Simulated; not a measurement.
# UB3LYP/6-31G(d) (Cartesian functions) run of GaHClO (SMILES [O][GaH][Cl])

What is the vertical doublet–quartet gap of GaHClO at UB3LYP/6-31G* (Cartesian functions)? 

Program for the calculation: unnamed code.

70 further runs of the same task are left out: 1 that didn't finish, 69 set aside as unsound or not needed. Runs told in other sessions of the task aren't counted.

### Step 1. The system as given

The species is GaHClO (4 atoms), meant as a doublet with charge 0. SMILES: `[O][GaH][Cl]`. The coordinates come from a PBE0-D4/def2-TZVP relaxation.

Bond lengths: O1–Ga2 1.796 Å, Ga2–Cl3 2.128 Å, Ga2–H4 1.543 Å. Angles: O1–Ga2–Cl3 112.7°, O1–Ga2–H4 122.7°, Cl3–Ga2–H4 124.6°.

### Step 2. A single-point energy at UB3LYP/6-31G(d) (Cartesian functions)

The input, input.yaml:

```yaml
crystal:
  periodic: [false, false, false]
  atoms:
    - symbol: O
      position_ang: [-1.739800, -0.117700, -0.212200]
    - symbol: Ga
      position_ang: [0.030900, 0.144300, -0.061200]
    - symbol: Cl
      position_ang: [1.050700, -1.557300, 0.708800]
    - symbol: H
      position_ang: [0.713700, 1.470500, -0.455700]
basis:
  gaussian: {orbitals: "6-31G*"}
magnetization: {spin_polarized: true, initial_magnetization: 1}
hamiltonian: {xc: {name: B3LYP}}
accuracy: high
output: {orbitals: {seedname: orbitals}}
```

The run is started by

```
$ dft run input.yaml --threads 1 --pin off --max-ram 3480MiB --events-out events.jsonl --progress --plain --runs-dir runs
```

The program printed:

```text
Warning: RAYON_NUM_THREADS=1 ignored (pool sized by the plan → 1); use --threads N
Functional definition: B3LYP
  name "B3LYP"
  parameter a0 = 0.2
  parameter ax = 0.72
  parameter ac = 0.81
  exchange = (1 - a0 - ax)*slater_x + ax*b88_x + a0*exact_x
  correlation = (1 - ac)*vwn_rpa_c + ac*lyp_c
1316 factors; integrals over basis functions are off by at most 4.7e-9 eV
mean field evaluation 1: about -66941.4039 eV, gradient 5.3e1 eV
mean field evaluation 2: about -66732.5929 eV, gradient 1.4e2 eV
mean field evaluation 4: about -66952.3625 eV, gradient 3.1e1 eV
mean field evaluation 8: about -66957.3220 eV, gradient 4.7e-1 eV
mean field evaluation 16: about -66957.3559 eV, gradient 8.1e-3 eV
mean field evaluation 32: about -66957.3559 eV, gradient 4.6e-6 eV
mean field -66957.35591461 eV, -2460.6374445361 hartree, gradient 9.7e-8 eV, S^2 0.754379; 4 other end points of the search recorded, 0 dependent functions left out
reference -66957.35595138 eV, -2460.6374458873 hartree; 29, 28 occupied and 42, 43 virtual orbitals, 1316 factors
Total energy: -66957.35595138 eV, -2460.6374458873 hartree
```

It took 17 s on 1 thread of Arm Neoverse V2, shared host; peak memory 0.3 GiB.

### Step 3. The quartet, same level

The input, job.yaml:

```yaml
basis:
  gaussian: {orbitals: "6-31G*"}
crystal:
  periodic: [false, false, false]
  atoms:
    - {symbol: O, position_ang: [-1.739800, -0.117700, -0.212200]}
    - {symbol: Ga, position_ang: [0.030900, 0.144300, -0.061200]}
    - {symbol: Cl, position_ang: [1.050700, -1.557300, 0.708800]}
    - {symbol: H, position_ang: [0.713700, 1.470500, -0.455700]}
magnetization: {spin_polarized: true, initial_magnetization: 3}
hamiltonian: {xc: {name: B3LYP}}
accuracy: high
output: {orbitals: {seedname: orbitals}}
```

The run is started by

```
$ dft run job.yaml --threads 1 --pin off --max-ram 3480MiB --events-out events.jsonl --progress --plain --runs-dir runs
```

The program printed, shortened:

```text
Warning: RAYON_NUM_THREADS=1 ignored (pool sized by the plan → 1); use --threads N
[... 2 set-up lines as earlier in the session ...]
[...]
1316 factors; integrals over basis functions are off by at most 4.7e-9 eV
[...]
mean field -66951.61726056 eV, -2460.4265528895 hartree, gradient 3.0e-8 eV, S^2 3.758614; 9 other end points of the search recorded, 0 dependent functions left out
reference -66951.61729607 eV, -2460.4265541945 hartree; 30, 27 occupied and 41, 44 virtual orbitals, 1316 factors
Total energy: -66951.61729607 eV, -2460.4265541945 hartree
```

It took 38 s on 1 thread of Arm Neoverse V2, shared host; peak memory 0.34 GiB.

### Step 4. Outcome

At UB3LYP/6-31G* (Cartesian functions):

| quantity | value |
| --- | --- |
| doublet: total energy | -2460.63745 Eh |
| doublet: HOMO energy (highest over α and β) | -8.63 eV |
| doublet: LUMO energy (lowest over α and β) | -4.80 eV |
| doublet: ⟨S²⟩ | 0.754 |
| quartet: total energy | -2460.42655 Eh |
| quartet: HOMO energy (highest over α and β) | -3.36 eV |
| quartet: ⟨S²⟩ | 3.759 |
| vertical energy of the quartet above the doublet | 5.739 eV |

What this shows: At this shape the quartet lies 5.74 eV (554 kJ/mol) above the doublet.
